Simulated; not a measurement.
# RbSi: one candidate of a structure search, part 2 of 2

Where does this trial cell of RbSi go when cell and atoms are let free?

DFT PBE, scalar-relativistic, plane waves, PAW.

## (4) Full relaxation

The end of the coarse run is made exact in the group found at a tolerance of 0.06 Å and reduced to its primitive cell.

input.yaml reads:

```yaml
crystal:
  lattice:
    - [5.0531021559, 0.0, 0.0]
    - [0.0, 5.0531021559, 0.0]
    - [0.0, 0.0, 12.5691656075]
  atoms:
    - { symbol: Rb, position: [0.0, 0.0, 0.5] }
    - { symbol: Rb, position: [0.5, 0.5, 0.0] }
    - { symbol: Rb, position: [0.5, 0.5, 0.5] }
    - { symbol: Si, position: [0.5, 0.5, 0.7439815599] }
    - { symbol: Si, position: [0.5, 0.5, 0.2560184401] }
    - { symbol: Si, position: [0.0, 0.0, 0.0] }
basis:
  ecutwfc: 420
kpoints:
  mp_grid: { grid: [8, 8, 4] }
hamiltonian:
  xc: pbe
scf:
  occupations: { method: gaussian, width: 0.1 }
output:
  forces: true
  stress: true
  eigenvalues: true
  write_density: true
  write_potential: true
  elf: true
  volumetric_format: npy
relax:
  adjacent_minimum: "off"
  f_tol: 0.01
  max_steps: 80
  cell: { stress_tol: 0.05 }
```

Started as:

```sh
> dft run input.yaml --threads 1 --pin off --max-ram 2560MiB --backend cpu --events-out ev --progress --plain --runs-dir out
```

Log:

```text
Warning: RAYON_NUM_THREADS=1 ignored (pool sized by the plan → 1); use --threads N
Engine: dft, x86_64-unknown-linux-gnu
Pseudopotentials: kind: paw
Pseudopotential: Rb, paw, valence charge 9, recommended cutoff 420 eV (normal), Rb.paw
Pseudopotential: Si, paw, valence charge 4, recommended cutoff 420 eV (normal), Si.paw
Functional definition: PBE
  parameter kappa = 0.804
  parameter beta = 0.06672455060314922
  exchange = pbe_x(kappa = kappa, mu = beta*pi^2/3)
  correlation = pbe_c(beta = beta)
Crystal: 6 atoms, lattice volume = 320.939 Å³
Basis set: ecut = 420 eV, 6239 PW (Γ), exchange–correlation on 72×72×180 points (8 copies of the dense FFT grid, shifted against one another)
Bands: 26, of which v1, the nominal top of the filled ones, is band 20 counted from 1 (19 counted from 0)
Symmetry: 16 space group operations
Space group: P4/mmm (ITA 123), of the structure as read, at distance tolerance 6.8e-5 Å
k-points: 45 of 256
Non-local potential: Rb, projectors of the file, l = 0: 3, l = 1: 2, l = 2: 2
Non-local potential: Si, projectors of the file, l = 0: 2, l = 1: 2, l = 2: 2
PAW form: soft (Blöchl's): semilocal exchange-correlation on the pseudo side does not see the compensation charge
PAW one-centre angular grid: Rb, 110 points (default); XC on 64 Gauss nodes
PAW one-centre angular grid: Si, 110 points (default); XC on 64 Gauss nodes
Initial density: superposition of atomic densities (neutral atoms: chi_scale 0, normalization atom), corrected by the library's trained network
Initial wavefunctions: pseudopotential atomic-orbital guess
Functional: x = pbe(κ = 0.804, μ = 0.2195149727645171), c = pbe(β = 0.06672455060314922)
SCF iter   1: F=—  HF=-11699.587432 eV  |F-HF|=—  |Δ(HF+E_count)|=         —  Δρ=1.22e-2  dr2=7.10e0  ethr=1.77e-3  ⟨swp⟩=11.2  Hψ=6577  notcnv=0
preconditioner: auto → LDOS  [metal: Δε(μ)=0.022 eV  Ē_g=3.604 eV  σ=0.100 eV  W_gap=0.12  n_scr=38 (ndim 8)  ℏωp=8.0 eV  f_vac=0.023  D(μ)=6.27/eV (n_scr^D=38)  β→1.0]
SCF iter   2: F=—  HF=-11699.655417 eV  |F-HF|=—  |Δ(HF+E_count)|=   6.80e-2  Δρ=2.02e-2  dr2=1.40e1  ethr=1.77e-3  ⟨swp⟩=3.0  Hψ=2341  notcnv=0  defer=9
SCF iter   3: F=—  HF=-11699.239194 eV  |F-HF|=—  |Δ(HF+E_count)|=   4.16e-1  Δρ=2.63e-3  dr2=1.61e-1  ethr=1.77e-3  ⟨swp⟩=2.5  Hψ=1333  notcnv=0  defer=5
SCF iter   4: F=—  HF=-11699.236472 eV  |F-HF|=—  |Δ(HF+E_count)|=   2.72e-3  Δρ=9.88e-4  dr2=1.91e-2  ethr=4.12e-4  ⟨swp⟩=1.8  Hψ=1556  notcnv=0  defer=3
SCF iter   5: F=—  HF=-11699.237191 eV  |F-HF|=—  |Δ(HF+E_count)|=   7.18e-4  Δρ=7.26e-4  dr2=1.81e-2  ethr=4.89e-5  ⟨swp⟩=1.0  Hψ=1166  notcnv=0  defer=3
SCF iter   6: F=—  HF=-11699.236745 eV  |F-HF|=—  |Δ(HF+E_count)|=   4.46e-4  Δρ=4.88e-5  dr2=1.63e-5  ethr=4.64e-5  ⟨swp⟩=1.0  Hψ=1164  notcnv=0  defer=3
SCF iter   7: F=—  HF=-11699.236857 eV  |F-HF|=—  |Δ(HF+E_count)|=   1.12e-4  Δρ=4.76e-5  dr2=4.45e-5  ethr=4.18e-8  ⟨swp⟩=2.9  Hψ=2157  notcnv=0  defer=3
SCF iter   8: F=—  HF=-11699.236857 eV  |F-HF|=—  |Δ(HF+E_count)|=   5.81e-7  Δρ=2.16e-5  dr2=8.66e-6  ethr=4.18e-8  ⟨swp⟩=1.2  Hψ=1176  notcnv=0  defer=3
SCF iter   9: F=—  HF=-11699.236857 eV  |F-HF|=—  |Δ(HF+E_count)|=   3.17e-7  Δρ=7.52e-6  dr2=9.45e-7  ethr=2.22e-8  ⟨swp⟩=1.0  Hψ=1164  notcnv=0  defer=3
SCF iter  10: F=-11699.236857 eV  HF=-11699.236857 eV  |F-HF|=4.92e-9  |Δ(HF+E_count)|=   3.28e-8  Δρ=1.34e-6  dr2=1.20e-8  ethr=2.56e-10  ⟨swp⟩=8.8  Hψ=8551  notcnv=0
SCF 1 converged in 10 iterations: F = -11699.236857 eV  dr2 = 1.20e-8
relax step   1: F+E_penalty+E_count = -11699.23685656 eV  Δ(F+E_penalty+E_count) = +0.000e0 eV  max|allowed force component| = 7.727e-3 eV/Å  Δτ_max = 0.0000 Å  P = +0.065 GPa  Ω = 320.939 Å³  (10 SCF iters, dr2 threshold 1.00e-7 eV, accepted)
Crystal: 6 atoms, lattice volume = 321.629 Å³
Basis set: ecut = 420 eV, 6271 PW (Γ), exchange–correlation on 72×72×180 points (8 copies of the dense FFT grid, shifted against one another)
Initial density: handed on by an earlier stage of this run
Initial wavefunctions: those handed on with the density
iter 1 solved again at ethr=2.97e-6 eV; its pass at ethr=3.10e-3 eV (dr2=1.16e-3 eV) is discarded
SCF iter   1: F=—  HF=-11699.237412 eV  |F-HF|=—  |Δ(HF+E_count)|=         —  Δρ=2.05e-4  dr2=1.17e-3  ethr=2.97e-6  ⟨swp⟩=2.0  Hψ=5750  notcnv=0
preconditioner: auto → Kerker (q_TF=auto, 1.919 Å⁻¹)  [metal: Δε(μ)=0.016 eV  Ē_g=3.642 eV  σ=0.100 eV  W_gap=0.09  n_scr=38 (ndim 8)  ℏωp=8.0 eV  f_vac=0.006  D(μ)=8.65/eV (n_scr^D=56)]
SCF iter   2: F=—  HF=-11699.237375 eV  |F-HF|=—  |Δ(HF+E_count)|=   3.71e-5  Δρ=7.23e-5  dr2=1.03e-4  ethr=2.97e-6  ⟨swp⟩=1.0  Hψ=1170  notcnv=0
SCF iter   3: F=—  HF=-11699.237374 eV  |F-HF|=—  |Δ(HF+E_count)|=   2.48e-7  Δρ=2.03e-5  dr2=5.19e-6  ethr=2.64e-7  ⟨swp⟩=1.0  Hψ=1170  notcnv=0
SCF iter   4: F=—  HF=-11699.237465 eV  |F-HF|=—  |Δ(HF+E_count)|=   9.04e-5  Δρ=4.15e-6  dr2=4.92e-7  ethr=1.33e-8  ⟨swp⟩=2.0  Hψ=1508  notcnv=0
iter 5 did not close the SCF: its close was put off for the readings that it lacked (scf_convergence_deferred on its scf_iter line)
SCF iter   5: F=-11699.237465 eV  HF=-11699.237465 eV  |F-HF|=3.34e-8  |Δ(HF+E_count)|=   4.40e-8  Δρ=1.72e-6  dr2=5.21e-8  ethr=1.26e-9  ⟨swp⟩=2.0  Hψ=1267  notcnv=0
SCF iter   6: F=-11699.237465 eV  HF=-11699.237465 eV  |F-HF|=2.09e-10  |Δ(HF+E_count)|=   5.30e-9  Δρ=7.26e-7  dr2=4.20e-9  ethr=1.34e-10  ⟨swp⟩=7.0  Hψ=7574  notcnv=0
SCF 2 converged in 6 iterations: F = -11699.237465 eV  dr2 = 4.20e-9
relax step   2: F+E_penalty+E_count = -11699.23746484 eV  Δ(F+E_penalty+E_count) = -6.083e-4 eV  max|allowed force component| = 7.686e-3 eV/Å  Δτ_max = 0.0015 Å  P = +0.045 GPa  Ω = 321.629 Å³  energy of the carried Pulay correction = -1.326e-5 eV  (6 SCF iters, dr2 threshold 8.21e-8 eV, accepted)
Crystal: 6 atoms, lattice volume = 323.227 Å³
Basis set: ecut = 420 eV, 6327 PW (Γ), exchange–correlation on 72×72×180 points (8 copies of the dense FFT grid, shifted against one another)
iter 1 solved again at ethr=1.82e-5 eV; its pass at ethr=3.10e-3 eV (dr2=7.09e-3 eV) is discarded
SCF iter   1: F=—  HF=-11699.238083 eV  |F-HF|=—  |Δ(HF+E_count)|=         —  Δρ=5.07e-4  dr2=7.13e-3  ethr=1.82e-5  ⟨swp⟩=2.0  Hψ=5579  notcnv=0
preconditioner: auto → Kerker (q_TF=auto, 1.918 Å⁻¹)  [metal: Δε(μ)=0.021 eV  Ē_g=3.651 eV  σ=0.100 eV  W_gap=0.12  n_scr=38 (ndim 8)  ℏωp=8.0 eV  f_vac=0.007  D(μ)=8.85/eV (n_scr^D=56)]
SCF iter   2: F=—  HF=-11699.237890 eV  |F-HF|=—  |Δ(HF+E_count)|=   1.93e-4  Δρ=1.75e-4  dr2=5.95e-4  ethr=1.82e-5  ⟨swp⟩=1.0  Hψ=1170  notcnv=0
SCF iter   3: F=—  HF=-11699.237889 eV  |F-HF|=—  |Δ(HF+E_count)|=   4.62e-7  Δρ=5.01e-5  dr2=2.56e-5  ethr=1.53e-6  ⟨swp⟩=1.0  Hψ=1170  notcnv=0
SCF iter   4: F=—  HF=-11699.237983 eV  |F-HF|=—  |Δ(HF+E_count)|=   9.43e-5  Δρ=1.03e-5  dr2=3.25e-6  ethr=6.57e-8  ⟨swp⟩=2.0  Hψ=1507  notcnv=0
SCF iter   5: F=—  HF=-11699.237983 eV  |F-HF|=—  |Δ(HF+E_count)|=   3.40e-8  Δρ=4.30e-6  dr2=2.91e-7  ethr=8.32e-9  ⟨swp⟩=2.4  Hψ=1872  notcnv=0
SCF iter   6: F=-11699.237983 eV  HF=-11699.237983 eV  |F-HF|=6.69e-10  |Δ(HF+E_count)|=   8.82e-9  Δρ=2.12e-6  dr2=2.33e-8  ethr=9.38e-11  ⟨swp⟩=10.4  Hψ=8265  notcnv=0
SCF 3 converged in 6 iterations: F = -11699.237983 eV  dr2 = 2.33e-8
relax step   3: F+E_penalty+E_count = -11699.23798346 eV  Δ(F+E_penalty+E_count) = -5.186e-4 eV  max|allowed force component| = 8.614e-3 eV/Å  Δτ_max = 0.0092 Å  P = +0.007 GPa  Ω = 323.227 Å³  energy of the carried Pulay correction = -4.386e-5 eV  (6 SCF iters, dr2 threshold 3.66e-8 eV, accepted)
Initial wavefunctions: pseudopotential atomic-orbital guess (no wavefunctions were taken with the density)
iter 1 solved again at ethr=3.39e-7 eV; its pass at ethr=3.10e-3 eV (dr2=1.32e-4 eV) is discarded
SCF iter   1: F=—  HF=-11699.237936 eV  |F-HF|=—  |Δ(HF+E_count)|=         —  Δρ=3.69e-6  dr2=4.35e-8  ethr=3.39e-7  ⟨swp⟩=3.4  Hψ=10168  notcnv=0
eigensolver tolerance schedule: the retry pair's looser diagonalisation over-reported the residual by 3031.86 of it (diagonalisation noise at 0.50 of the residual, at the tolerance the schedule requests for it); recorded, not acted on — ethr = c·dr2/N_el stays at c = 1.0e-1
preconditioner: auto → Kerker (q_TF=auto, 1.918 Å⁻¹)  [metal: Δε(μ)=0.008 eV  Ē_g=3.638 eV  σ=0.100 eV  W_gap=0.05  n_scr=38 (ndim 8)  ℏωp=8.0 eV  f_vac=0.007  D(μ)=8.66/eV (n_scr^D=56)]
SCF iter   2: F=—  HF=-11699.238030 eV  |F-HF|=—  |Δ(HF+E_count)|=   9.42e-5  Δρ=1.87e-6  dr2=1.11e-8  ethr=1.12e-10  ⟨swp⟩=2.9  Hψ=2908  notcnv=0
SCF iter   3: F=—  HF=-11699.238030 eV  |F-HF|=—  |Δ(HF+E_count)|=   1.47e-7  Δρ=9.20e-7  dr2=5.19e-9  ethr=2.85e-11  ⟨swp⟩=2.0  Hψ=1360  notcnv=0
SCF iter   4: F=—  HF=-11699.238030 eV  |F-HF|=—  |Δ(HF+E_count)|=   1.94e-8  Δρ=3.29e-7  dr2=5.68e-10  ethr=1.33e-11  ⟨swp⟩=2.0  Hψ=1552  notcnv=0
SCF iter   5: F=—  HF=-11699.238030 eV  |F-HF|=—  |Δ(HF+E_count)|=   2.98e-9  Δρ=8.32e-8  dr2=8.37e-11  ethr=1.46e-12  ⟨swp⟩=2.0  Hψ=1512  notcnv=0
SCF iter   6: F=-11699.238030 eV  HF=-11699.238030 eV  |F-HF|=9.09e-12  |Δ(HF+E_count)|=  2.00e-11  Δρ=4.24e-8  dr2=2.44e-11  ethr=1.00e-12  ⟨swp⟩=7.2  Hψ=6159  notcnv=0
SCF 4 converged in 6 iterations: F = -11699.238030 eV  dr2 = 2.44e-11
relax step   4: F+E_penalty+E_count = -11699.23802997 eV  Δ(F+E_penalty+E_count) = -4.651e-5 eV  max|allowed force component| = 8.634e-3 eV/Å  Δτ_max = 0.0000 Å  P = +0.007 GPa  Ω = 323.227 Å³  stress off target by 1.17e-2 GPa  SCF on the basis re-selected at this cell (its energy is not comparable with the rows above)  (6 SCF iters)
basis re-selected at this cell: Δ(F+E_penalty+E_count) = -4.651e-5 eV, ΔP = +0.000 GPa vs the last step (what re-selecting the basis moved, of the pressure what is left beyond the Pulay correction that the steps carried, after the strain that the cell walked since its last selection, with what the two solves' SCF thresholds leave and, on support functions, any second-order correction that the steps lacked; it is no measure of the basis error at this ecutwfc). This SCF's stress stands 1.17e-2 GPa from its target on what of the cell is left free (relax.cell.stress_tol is 5.00e-2 GPa) and its largest allowed force component is 8.63e-3 eV/Å (relax.f_tol is 1.00e-2 eV/Å): within both
SCF converged after 6 iterations
Free energy (F): -11699.238030 eV
Harris-Foulkes:  -11699.238030 eV  (|F-HF|=9.09e-12)
Internal energy: -11699.194717 eV  (E = F + TS)
E sigma→0 (E₀):  -11699.216374 eV
Entropy (-TS):   -0.043313 eV (-7.219 meV/atom)
Fermi energy:    1.838631 eV
--- Per-component energies (eV) ---
  E_band       = -363.582371
  E_kinetic    = 679.443569
  E_local      = -2421.608157  (includes V_loc(G=0)·N_el)
  E_nonlocal   = 599.558263
  E_hartree    = 714.237932
  E_xc         = -545.347440
  E_vxc        = -534.387046  (∫ρ·V_xc dr)
  E_paw        = -9389.064015  (= ΣΔE_a)
  E_vpaw       = -115.064892  (= ΣTr[D̂ρ^β])
  E_aug_tail   = 0.000022  (compensation charges beyond the density's cutoff)
  E_ewald      = -1336.414892
  E_smearing   = -0.043313  (= −TS)
  E_closure    = -0.000000  (closes the sum)
  Σ components = -11699.238030   (vs F -11699.238030, Δ=0.00e0)
--- Forces (eV/Å), atoms counted from 1 ---
  atom   1  Rb     0.00000000     0.00000000     0.00000000
  atom   2  Rb    -0.00000000     0.00000000     0.00000000
  atom   3  Rb     0.00000000     0.00000000     0.00000000
  atom   4  Si     0.00000000     0.00000000     0.00863424
  atom   5  Si     0.00000000     0.00000000    -0.00863424
  atom   6  Si    -0.00000000     0.00000000     0.00000000
  max |Σ_I F_I| component: 1.73e-18 eV/Å
--- Stress (GPa, compression-positive) ---
        0.005254      -0.000000       0.000000
       -0.000000       0.005254       0.000000
        0.000000       0.000000       0.011687
  P = ⅓ Tr σ = 0.0074 GPa (0.074 kbar)
--- Band table (eV; the first three rows and the last of 45) ---
  k-point 0: bands = ["-27.3989", "-26.7193", "-24.9691", "-11.7539", "-11.7539", "-11.3410", "-10.8171", "-10.7518", "-10.7518", "-9.2331", "-9.0977", "-9.0977", "-5.0295", "-4.6614", "-4.4041", "0.4495", "1.5535", "1.9774", "2.1752", "2.1752", "2.2297", "2.2297", "2.5009", "2.5016", "2.6853", "2.6853"]
  k-point 1: bands = ["-27.3989", "-26.7193", "-24.9691", "-11.7539", "-11.7539", "-11.3410", "-10.8170", "-10.7518", "-10.7518", "-9.2337", "-9.0977", "-9.0977", "-5.0043", "-4.6685", "-4.4293", "0.5168", "1.5652", "1.8505", "2.1202", "2.1202", "2.3293", "2.3293", "2.5018", "2.5492", "2.6294", "2.6294"]
  k-point 2: bands = ["-27.3989", "-26.7193", "-24.9691", "-11.7539", "-11.7539", "-11.3410", "-10.8169", "-10.7518", "-10.7518", "-9.2342", "-9.0977", "-9.0977", "-4.9755", "-4.6788", "-4.4548", "0.5924", "1.6451", "1.6549", "2.0949", "2.0949", "2.4452", "2.4452", "2.5020", "2.5279", "2.5279", "2.5914"]
  k-point 44: bands = ["-27.3843", "-26.7298", "-24.9660", "-11.9029", "-11.9029", "-11.2937", "-10.8446", "-10.6758", "-10.6758", "-9.2190", "-9.1584", "-9.1584", "-4.6992", "-4.4430", "-4.3277", "1.0990", "1.0990", "1.4695", "1.4695", "1.6494", "1.8450", "1.8450", "1.9756", "2.0884", "3.5677", "4.2784"]
--- Relaxed structure (3 steps of the walk, 3 accepted, 1 SCFs on fresh bases) ---
  F+E_penalty+E_count = -11699.23802997 eV   max|allowed force component| = 8.634e-3 eV/Å   (the final SCF, on the basis selected at the relaxed cell)
  cell:  # Å, volume = 323.2267 Å³
    - [5.055557095899275, -1.7767829384551504e-35, 0.0]
    - [-1.7767829384551504e-35, 5.055557095899275, 0.0]
    - [0.0, 0.0, 12.646466676884142]
  atoms:
    - { symbol: Rb, position: [1.166242998915343e-36, 2.233231274519645e-37, 0.5000000000000001] }
    - { symbol: Rb, position: [0.5, 0.5, -2.3002368522931234e-20] }
    - { symbol: Rb, position: [0.5, 0.5, 0.5000000000000001] }
    - { symbol: Si, position: [0.5, 0.5, 0.7431301695217613] }
    - { symbol: Si, position: [0.5, 0.5, 0.25686983047823886] }
    - { symbol: Si, position: [2.729504891078461e-37, 1.414379807195294e-36, -2.3002368522931234e-20] }
```

Run time: 47 s. Hardware: 1 thread of Intel Xeon 6975P-C (Granite Rapids), shared host; peak memory 0.69 GiB.

The steps of the relaxation:

```csv
step,energy from step 1 (eV/cell),largest force component (eV/Å),pressure (GPa),volume (Å³)
1,0.0000,0.0077,0.06,320.94
2,-0.0006,0.0077,0.05,321.63
3,-0.0011,0.0086,0.01,323.23
4,-0.0012,0.0086,0.01,323.23
```

Step 1 is the start. Step 4 repeats the geometry before it on a plane-wave basis chosen anew for that cell, so its energy need not be comparable with the rows above.

|  | before | after | change |
| --- | --- | --- | --- |
| a (Å) | 5.053 | 5.056 | 0.0 % |
| b (Å) | 5.053 | 5.056 | 0.0 % |
| c (Å) | 12.569 | 12.646 | +0.6 % |
| volume (Å³/atom) | 53.49 | 53.87 | +0.7 % |
| shortest distance (Å) | 3.067 | 3.075 | +0.3 % |
| space group (0.01 Å) | P4/mmm | P4/mmm | same |

The run keeps the 16 symmetry operations of the start, so it could not have lowered the symmetry.

Density in a lattice plane of the grid's cell (edges 5.06 and 12.65 Å, at 0.500 of the third edge), which holds Rb and Si.

Ten even steps from ' ' (0.01 e/Å³) to '@' (2.03 e/Å³):
```
      ..++@@++..    
          ..        
                    
        ......      
      ....  ....    
        ......      
          ..        
          ..        
      ..++@@++..    
      ::@@==@@::    
      ..++@@++..    
          ..        
          ..        
        ......      
      ....  ....    
        ......      
                    
          ..        
      ..++@@++..    
      ::@@==@@::    
```
Columns run along the first of these edges and rows up along the second, over one cell in 10 and 20 even steps from the bottom left corner. Atoms in the plane (fractional): Rb at (0.50, 1.00), Rb at (0.50, 0.50), Si at (0.50, 0.74), Si at (0.50, 0.26).

ELF in the same plane.

Values, 12 rows by 6 columns:
```
0.08 0.03 0.32 0.71 0.32 0.03
0.07 0.24 0.73 0.85 0.73 0.24
0.12 0.52 0.81 0.77 0.81 0.52
0.23 0.45 0.78 0.84 0.78 0.45
0.25 0.09 0.25 0.63 0.25 0.09
0.10 0.06 0.86 0.01 0.86 0.06
0.25 0.09 0.25 0.63 0.25 0.09
0.23 0.45 0.78 0.84 0.78 0.45
0.12 0.52 0.81 0.77 0.81 0.52
0.07 0.24 0.73 0.85 0.73 0.24
0.08 0.03 0.32 0.71 0.32 0.03
0.10 0.05 0.87 0.00 0.87 0.05
```
Columns run along the first of these edges and rows up along the second, over one cell in 6 and 12 even steps from the bottom left corner. Atoms in the plane (fractional): Rb at (0.50, 1.00), Rb at (0.50, 0.50), Si at (0.50, 0.74), Si at (0.50, 0.26).

Both are smooth fields of the valence electrons: close to the nuclei they are not physical.

Maxima of ELF outside the ion cores: 0.91 in the shell around Si, 0.9 Å from Si; 0.90 beside Si, off the lines to its neighbours, 1.0 Å from Si.

## (5) Variant: mp_grid.shift [0.5, 0.5, 0.5], mixing.algorithm broyden, mixing.beta 0.7

input.yaml reads:

```yaml
crystal:
  lattice:
    - [5.0555570959, 0.0, 0.0]
    - [0.0, 5.0555570959, 0.0]
    - [0.0, 0.0, 12.6464666769]
  atoms:
    - { symbol: Rb, position: [0.0, 0.0, 0.5] }
    - { symbol: Rb, position: [0.5, 0.5, 0.0] }
    - { symbol: Rb, position: [0.5, 0.5, 0.5] }
    - { symbol: Si, position: [0.5, 0.5, 0.7431301695] }
    - { symbol: Si, position: [0.5, 0.5, 0.2568698305] }
    - { symbol: Si, position: [0.0, 0.0, 0.0] }
basis:
  ecutwfc: 420
kpoints:
  mp_grid: { grid: [8, 8, 4], shift: [0.5, 0.5, 0.5] }
hamiltonian:
  xc: pbe
scf:
  occupations: { method: gaussian, width: 0.1 }
  mixing: { algorithm: broyden, beta: 0.7 }
output:
  forces: true
  eigenvalues: true
  stress: true
```

Started as:

```sh
> dft run input.yaml --threads 1 --pin off --max-ram 2560MiB --backend cpu --events-out ev --progress --plain --runs-dir out
```

Log (excerpt; [...] marks lines left out):

```text
Warning: RAYON_NUM_THREADS=1 ignored (pool sized by the plan → 1); use --threads N
[...]
Pseudopotentials: kind: paw
Pseudopotential: Rb, paw, valence charge 9, recommended cutoff 420 eV (normal), Rb.paw
Pseudopotential: Si, paw, valence charge 4, recommended cutoff 420 eV (normal), Si.paw
Functional definition: PBE
[...]
Crystal: 6 atoms, lattice volume = 323.227 Å³
Basis set: ecut = 420 eV, 6327 PW (Γ), exchange–correlation on 72×72×180 points (8 copies of the dense FFT grid, shifted against one another)
Bands: 26, of which v1, the nominal top of the filled ones, is band 20 counted from 1 (19 counted from 0)
Symmetry: 16 space group operations
Space group: P4/mmm (ITA 123), of the structure as read, at distance tolerance 6.9e-5 Å
k-points: 20 of 256
[...]
SCF iter   1: F=—  HF=-11699.604044 eV  |F-HF|=—  |Δ(HF+E_count)|=         —  Δρ=1.27e-2  dr2=7.80e0  ethr=1.77e-3  ⟨swp⟩=10.5  Hψ=2907  notcnv=0
[...]
Stability not checked: this state was not tested for a lower state beside it, because the mixer in use, unlike msr1, does not test its closes by its own steps (another_mixer; see scf.mixing.algorithm and scf.lower_state_search)
Free energy (F): -11699.228059 eV
[...]
E sigma→0 (E₀):  -11699.201945 eV
Entropy (-TS):   -0.052228 eV (-8.705 meV/atom)
Fermi energy:    1.844592 eV
[...]
--- Forces (eV/Å), atoms counted from 1 ---
  atom   1  Rb    -0.00000000     0.00000000     0.00000000
  atom   2  Rb     0.00000000     0.00000000     0.00000000
  atom   3  Rb    -0.00000000     0.00000000     0.00000000
  atom   4  Si    -0.00000000     0.00000000     0.02231140
  atom   5  Si     0.00000000     0.00000000    -0.02231140
  atom   6  Si    -0.00000000     0.00000000     0.00000000
[...]
--- Stress (GPa, compression-positive) ---
        0.033342       0.000000       0.000000
        0.000000       0.033342       0.000000
        0.000000       0.000000       0.048435
  P = ⅓ Tr σ = 0.0384 GPa (0.384 kbar)
--- Band table (eV; the first three rows and the last of 20) ---
[... band rows left out ...]
[...]
```

Run time: 5.1 s. Hardware: 1 thread of Intel Xeon 6975P-C (Granite Rapids), shared host; peak memory 0.54 GiB.

| run | ending | energy change | pressure (GPa) | gap (eV) | force (eV/Å) | cycles | time |
| --- | --- | --- | --- | --- | --- | --- | --- |
| step 4 | converged | 0 | 0.0 | 0.00 | 0.01 | - | 47 s |
| variant | converged | +1.7 meV/atom | 0.0 | 0.00 | 0.02 | 10 | 5.1 s |

Changing the k-point mesh and mixing moves the energy by +1.7 meV/atom. Mixing only sets the path, so the shift comes from the other change. The energy is not variational in the mesh, so the sign tells nothing. The other settings changed steer the path, not the converged energy, so the shift is the mesh's.

## (6) What came out

This closing draws on all 2 parts. Changes of volume or cell count from the first structure of part 1.

| quantity | value |
| --- | --- |
| symmetry at the end (tolerance 0.05 Å) | space group P4/mmm (No. 123) |
| conventional cell | a = 5.056 Å, b = 5.056 Å, c = 12.646 Å, α = 90.00°, β = 90.00°, γ = 90.00° |
| volume | 53.87 Å³/atom |
| energy over the elements | +1.71 eV/atom |
| gap on the mesh | none (metal) |

**Reading.** The space group P4/mmm (No. 123) is kept, and the volume per atom grows by 45.5 % from the first guess. With a positive formation energy it can't be a ground state. No finished test with a distortion of lower symmetry is shown, so the end may be a saddle point.
